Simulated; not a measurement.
# CH3ClLiNSi: the cost of one run

Method: RKS LDA/STO-3G.

### Step 1. The structure to begin with

Bond lengths: Li1–N2 1.720 Å, N2–Si3 1.595 Å, Si3–C4 1.897 Å, Si3–Cl5 2.073 Å, C4–H6 1.089 Å, C4–H7 1.088 Å, C4–H8 1.086 Å. Angles: Li1–N2–Si3 166.2°, N2–Si3–C4 132.5°, N2–Si3–Cl5 124.1°, C4–Si3–Cl5 103.4°, Si3–C4–H6 111.3°, Si3–C4–H7 111.5°, Si3–C4–H8 109.9°, H6–C4–H7 107.7°, H6–C4–H8 108.1°, H7–C4–H8 108.2°.

Structure file:

```xyz
8

Li    2.5905   -2.0308    1.6150
N     1.4016   -1.0541    0.8460
Si    0.5996    0.0786    0.0604
C    -1.2347    0.2788   -0.3789
Cl    1.4743    1.7769   -0.7445
H    -1.6582    1.1656    0.0895
H    -1.3789    0.3706   -1.4534
H    -1.7941   -0.5856   -0.0341
```

### Step 2. Relaxing the start

input.yaml reads:

```yaml
crystal:
  periodic: [false, false, false]
  atoms:
    - { symbol: Li, position_ang: [2.59046, -2.03084, 1.61501] }
    - { symbol: "N", position_ang: [1.40155, -1.05408, 0.84603] }
    - { symbol: Si, position_ang: [0.5996, 0.07858, 0.06042] }
    - { symbol: C, position_ang: [-1.23471, 0.27884, -0.37889] }
    - { symbol: Cl, position_ang: [1.47428, 1.77692, -0.7445] }
    - { symbol: H, position_ang: [-1.65824, 1.1656, 0.08948] }
    - { symbol: H, position_ang: [-1.37887, 0.37058, -1.45345] }
    - { symbol: H, position_ang: [-1.79407, -0.5856, -0.0341] }
basis:
  gaussian: { orbitals: STO-3G }
hamiltonian:
  xc: lda
relax:
  f_tol: 0.02
  max_steps: 40
```

Run with:

```
dft run input.yaml --threads 1 --pin off --max-ram 2048MiB --backend cpu --events-out ev --progress --plain --runs-dir out
```

What time and memory should one allow on 1 thread of an Arm CPU, shared host?

About 24 s, with a peak of 0.17 GiB.
